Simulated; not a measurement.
**BrF (bromine fluoride) at MP2/cc-pVTZ**

Aim: the electronic atomisation energy of BrF (bromine fluoride) at MP2/cc-pVTZ, from 3 runs. 

The calculation is run with an electronic-structure code.

38 further runs of the same task are left out: 38 set aside as unsound or not needed.

### Step 1. The molecule

BrF: 2 atoms, total charge 0, spin state singlet. SMILES: `FBr`. The coordinates come from a PBE0-D4/def2-TZVP relaxation.

Bond lengths: F1–Br2 1.754 Å.

### Step 2. A single-point energy at MP2/cc-pVTZ

input.yaml reads:

```yaml
crystal:
  periodic: [false, false, false]
  atoms:
    - symbol: F
      position_ang: [-0.000000, -0.000000, 0.023210]
    - symbol: Br
      position_ang: [0.000000, 0.000000, 1.776730]
basis:
  gaussian: {orbitals: cc-pVTZ}
correlation: {method: mp2, frozen_orbitals: {Br: 9, F: 1}}
accuracy: high
```

Started as:

```
$ dft run input.yaml --threads 1 --pin off --max-ram 3480MiB --events-out events.jsonl --progress --plain --runs-dir runs
```

Log:

```text
Warning: RAYON_NUM_THREADS=1 ignored (pool sized by the plan → 1); use --threads N
Functional definition: HF
  name "HF"
  exchange = exact_x
  correlation = 0
966 factors; integrals over basis functions are off by at most 4.5e-9 eV
mean field evaluation 1: about -72704.3243 eV, gradient 2.1e1 eV
mean field evaluation 2: about -72704.4147 eV, gradient 2.1e1 eV
mean field evaluation 4: about -72705.1529 eV, gradient 2.3e0 eV
mean field evaluation 8: about -72705.1629 eV, gradient 1.0e-1 eV
mean field evaluation 16: about -72705.1629 eV, gradient 2.1e-8 eV
mean field -72705.16294606 eV, -2671.8654569382 hartree, gradient 2.1e-8 eV, S^2 0.000000; 0 other end points of the search recorded, 0 dependent functions left out
10 core orbitals not correlated: weight in the atoms' cores, before any rotation towards them, 1.000 or more for the frozen orbitals, at most 0.000 for the correlated occupied ones
reference -72705.16294606 eV, -2671.8654569382 hartree; 12, 12 occupied and 51, 51 virtual orbitals, 966 factors
second order -13.05119770 eV of doubles, -0.00000000 eV of singles
Total energy: -72718.21414376 eV, -2672.3450796073 hartree
```

It took 1.2 s on 1 thread of Arm Neoverse V2, shared host; peak memory 0.12 GiB.

### Step 3. The Br atom

job.yaml reads:

```yaml
crystal:
  periodic: [false, false, false]
  atoms:
    - {symbol: Br, position_ang: [0.000000, 0.000000, 0.000000]}
basis:
  gaussian:
    orbitals: cc-pVTZ
magnetization:
  spin_polarized: true
  initial_magnetization: 1
accuracy: high
correlation:
  method: mp2
  frozen_orbitals: {Br: 9}
```

Started as:

```
$ dft run job.yaml --threads 1 --pin off --max-ram 3480MiB --events-out events.jsonl --progress --plain --runs-dir runs
```

Log (excerpt; [...] marks lines left out):

```text
Warning: RAYON_NUM_THREADS=1 ignored (pool sized by the plan → 1); use --threads N
[... 2 set-up lines as earlier in the session ...]
[...]
434 factors; integrals over basis functions are off by at most 3.5e-9 eV
[...]
mean field -69999.79681638 eV, -2572.4450854355 hartree, gradient 3.0e-8 eV, S^2 0.758700; 4 other end points of the search recorded, 0 dependent functions left out
9 core orbitals not correlated: weight in the atoms' cores, before any rotation towards them, 1.000 or more for the frozen orbitals, at most 0.000 for the correlated occupied ones
reference -69999.79681638 eV, -2572.4450854355 hartree; 9, 8 occupied and 25, 26 virtual orbitals, 434 factors
second order -5.28899273 eV of doubles, -0.00000000 eV of singles
Total energy: -70005.08580910 eV, -2572.6394523331 hartree
```

It took 0.68 s on 1 thread of Arm Neoverse V2, shared host.

### Step 4. The F atom at the same level

molecule.yaml reads:

```yaml
crystal:
  periodic: [false, false, false]
  atoms:
    - {symbol: F, position_ang: [0.000000, 0.000000, 0.000000]}
basis:
  gaussian: {orbitals: cc-pVTZ}
magnetization: {spin_polarized: true, initial_magnetization: 1}
correlation: {method: mp2, frozen_orbitals: {F: 1}}
accuracy: high
```

Started as:

```
$ dft run molecule.yaml --threads 1 --pin off --max-ram 3480MiB --events-out events.jsonl --progress --plain --runs-dir runs
```

Log:

```text
Warning: RAYON_NUM_THREADS=1 ignored (pool sized by the plan → 1); use --threads N
[... 4 set-up lines as earlier in the session ...]
299 factors; integrals over basis functions are off by at most 2.7e-9 eV
mean field evaluation 1: about -2704.7552 eV, gradient 9.0e0 eV
mean field evaluation 2: about -2704.7557 eV, gradient 9.0e0 eV
mean field evaluation 4: about -2704.9590 eV, gradient 9.3e-1 eV
mean field evaluation 8: about -2704.9621 eV, gradient 9.1e-4 eV
mean field evaluation 16: about -2704.9621 eV, gradient 4.6e-3 eV
mean field evaluation 32: about -2704.9621 eV, gradient 1.1e-8 eV
mean field -2704.96213194 eV, -99.4055248597 hartree, gradient 1.1e-8 eV, S^2 0.753414; 3 other end points of the search recorded, 0 dependent functions left out
1 core orbitals not correlated: weight in the atoms' cores, before any rotation towards them, 1.000 or more for the frozen orbitals, at most 0.000 for the correlated occupied ones
reference -2704.96213194 eV, -99.4055248597 hartree; 4, 3 occupied and 25, 26 virtual orbitals, 299 factors
second order -5.43780329 eV of doubles, -0.00000000 eV of singles
Total energy: -2710.39993523 eV, -99.6053604446 hartree
```

It took 0.1 s on 1 thread of Arm Neoverse V2, shared host.

### Step 5. What came out

Level: MP2/cc-pVTZ, 10 core orbitals frozen.

| quantity | value |
| --- | --- |
| molecule: total energy | -2672.34508 Eh |
| molecule: correlation energy (10 core orbitals frozen) | -479.6 mEh |
| Br atom: total energy | -2572.63945 Eh |
| Br atom: correlation energy (9 core orbitals frozen) | -194.4 mEh |
| Br atom: ⟨S²⟩ of the reference determinant | 0.759 |
| F atom: total energy | -99.60536 Eh |
| F atom: correlation energy (1 core orbital frozen) | -199.8 mEh |
| F atom: ⟨S²⟩ of the reference determinant | 0.753 |
| electronic atomisation energy | 2.728 eV |

**Reading.** Taking the molecule apart into free atoms costs 2.73 eV (263 kJ/mol), before zero-point energy and without spin-orbit coupling.
